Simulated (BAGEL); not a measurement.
**GaCl (SMILES [Cl][Ga]) at NEVPT2(10,8)/6-31G(d) (density fitting with cc-pvqz-jkfit, spherical functions)**

What is the vertical singlet–triplet gap of GaCl at NEVPT2(10,8)/6-31G* (density fitting with cc-pvqz-jkfit, spherical functions)? 

The results are computed with BAGEL 1.2.2.

### 1 The molecule

GaCl: 2 atoms, total charge 0, spin state singlet. As SMILES, `[Cl][Ga]`. The shape comes from GFN2-xTB, which is rough for such elements, and wasn't checked as a minimum.

Bond lengths: Cl1–Ga2 2.169 Å.

### 2 A single-point energy at NEVPT2(10,8)/6-31G(d) (density fitting with cc-pvqz-jkfit, spherical functions)

Input file calc.json:

```json
{ "bagel": [

{
  "title": "molecule",
  "basis": "6-31gs.json",
  "df_basis": "cc-pvqz-jkfit",
  "angstrom": true,
  "geometry": [
    { "atom": "Cl", "xyz": [       0.000000,       0.000000,       0.000000 ] },
    { "atom": "Ga", "xyz": [       0.000000,       0.000000,       2.168600 ] }
  ]
},

{ "title": "hf" },

{ "title": "nevpt2", "nstate": 1, "nact": 8, "nclosed": 19, "maxiter": 200, "natocc": true, "ncore": 14 },

{ "title": "print", "file": "orbitals.molden", "orbitals": true }

]}
```

The basis set 6-31G* is read from a file made from the Basis Set Exchange's data (not shown).

Launch:

```sh
BAGEL_NUM_THREADS=1 BAGEL calc.json > calc.out
```

Output:

```text
* using 1 threads per process

  ===============================================================
  ===============================================================

  *** Geometry ***

  { "atom" : "Cl", "xyz" : [      0.000000,      0.000000,      0.000000 ] },
  { "atom" : "Ga", "xyz" : [      0.000000,      0.000000,      4.098060 ] },

  Number of auxiliary basis functions:      366

  Since a DF basis is specified, we compute 2- and 3-index integrals:
    o Being stored without compression. Storage requirement is 0.007 GB

  Number of basis functions:       50
  Number of electrons      :       48

    * METHOD: MOLECULE                             0.15

  *** RHF ***

  === Nuclear Repulsion ===
   128.5974315333

      * DIIS with orbital gradients will be used.

[... 6 lines left out ...]
    * SCF iteration converged.
[... 1 line left out ...]
    * Permanent dipole moment:
[... 23 lines left out ...]
    * Second-order optimization converged. *

     guess   0:   closed 11111...             open ........

  === FCI iteration ===

      0  0     -2382.51749155     3.45e-03      0.00
      1  0     -2382.55569588     1.11e-03      0.00
      2  0     -2382.55795339     3.72e-04      0.00
[... 10 lines of this table left out ...]
     13  0 *   -2382.55822430     3.73e-11      0.00

     * ci vector, state   0, <S^2> = 0.0000
       22222...     0.9718950126
       2222.2..    -0.1463039134
       2222..2.    -0.1463039134
       222.2..2    -0.0644657220

  === DF-NEVPT2 calculation ===

    * 3-index integral transformation done
    * assembly done

      NEVPT2 correlation energy:   -0.3054532459      0.04

          (+0)     -0.1711244956
          (+0)'    -0.0026407329
          (+1)     -0.0018096321
          (+1)'    -0.0015510789
          (+2)     -0.0003528685
          (-1)     -0.0050654621
          (-1)'    -0.0400817629
          (-2)     -0.0828272128

      NEVPT2 total energy:       -2382.8636775417

    * METHOD: NEVPT2                              14.79

    * METHOD: PRINT                                0.01

  ===============================================================
```

Run time: 16 s. Hardware: 1 thread of AMD EPYC 7B13 (Zen 3), shared host; peak memory 0.52 GiB.

### 3 The triplet at the same level

Input file input.json:

```json
{ "bagel" : [

{
  "title" : "molecule",
  "basis" : "6-31gs.json",
  "df_basis" : "cc-pvqz-jkfit",
  "angstrom" : "true",
  "geometry" : [
    { "atom" : "Cl", "xyz" : [    0.000000,    0.000000,    0.000000 ] },
    { "atom" : "Ga", "xyz" : [    0.000000,    0.000000,    2.168600 ] }
  ]
},
{ "title" : "hf" },
{ "title" : "casscf", "nstate" : 1, "nact" : 8, "nclosed" : 19, "nspin" : 2, "maxiter" : 200, "natocc" : "true" },
{ "title" : "nevpt2", "nstate" : 1, "nact" : 8, "nclosed" : 19, "nspin" : 2, "maxiter" : 200, "natocc" : "true", "ncore" : 14 },
{ "title" : "print", "file" : "orbitals.molden", "orbitals" : "true" }

]}
```

The basis set 6-31G* is read from a file made from the Basis Set Exchange's data (not shown).

Launch:

```sh
BAGEL_NUM_THREADS=1 BAGEL input.json > input.out
```

Output:

```text
* using 1 threads per process

  ===============================================================
  ===============================================================

  *** Geometry ***

  { "atom" : "Cl", "xyz" : [      0.000000,      0.000000,      0.000000 ] },
  { "atom" : "Ga", "xyz" : [      0.000000,      0.000000,      4.098060 ] },

  Number of auxiliary basis functions:      366

  Since a DF basis is specified, we compute 2- and 3-index integrals:
    o Being stored without compression. Storage requirement is 0.007 GB

  Number of basis functions:       50
  Number of electrons      :       48

    * METHOD: MOLECULE                             0.12

  *** RHF ***

  === Nuclear Repulsion ===
   128.5974315333

      * DIIS with orbital gradients will be used.

  === RHF iteration (6-31gs.json) ===
      0      -2382.45901901          0.01090048           0.03
      1      -2382.50759857          0.00560803           0.03
      2      -2382.51773391          0.00104144           0.03
[... 8 lines of this table left out ...]
     11      -2382.51837907          0.00000000           0.03
    * SCF iteration converged.

    * Permanent dipole moment:
           (    0.000000,    -0.000000,    -0.855000) a.u.

    * METHOD: HF                                   0.47

  ---------------------------
      CASSCF calculation
  ---------------------------

    * nstate   :      1
    * nclosed  :     19
    * nact     :      8
    * nvirt    :     23
  === CASSCF iteration (6-31gs.json) ===

    * Using the second-order algorithm

      0  0     -2382.39526844     8.96e-03      0.03

      1  0     -2382.42707686     8.80e-04      0.14
[... 51 lines of this table left out ...]
     27  0     -2382.44977519     5.82e-09      0.11

    * Second-order optimization converged. *

     guess   0:   closed 1111....             open ....11..

  === FCI iteration ===

      0  0     -2382.41892310     5.32e-03      0.00
      1  0     -2382.44879423     1.04e-03      0.00
      2  0     -2382.44968906     2.96e-04      0.00
[... 10 lines of this table left out ...]
     13  0 *   -2382.44977519     3.30e-11      0.00

     * ci vector, state   0, <S^2> = 2.0000
       2222aa..    -0.9909353594
       222.aa2.     0.0598115707

    * METHOD: CASSCF                               3.95

    * freezing 14 orbitals

  === DF-NEVPT2 calculation ===

    * 3-index integral transformation done
    * assembly done

      NEVPT2 correlation energy:   -0.2897736162      0.03

          (+0)     -0.1703695021
          (+0)'    -0.0029717880
          (+1)     -0.0026636447
          (+1)'    -0.0001945028
          (+2)     -0.0000780970
          (-1)     -0.0043649309
          (-1)'    -0.0386094984
          (-2)     -0.0705216523

      NEVPT2 total energy:       -2382.7395488106

    * METHOD: NEVPT2                               7.98

    * METHOD: PRINT                                0.01

  ===============================================================
```

It took 13 s on 1 thread of AMD EPYC 7B13 (Zen 3), shared host; peak memory 0.5 GiB.

### 4 What came out

At NEVPT2(10,8)/6-31G* (density fitting with cc-pvqz-jkfit, spherical functions), 14 core orbitals frozen:

| quantity | value |
| --- | --- |
| singlet: total energy | -2382.86368 Eh |
| triplet: total energy | -2382.73955 Eh |
| vertical energy of the triplet above the singlet | 3.378 eV |

What this shows: At this shape the triplet lies 3.38 eV (78 kcal/mol) above the singlet.
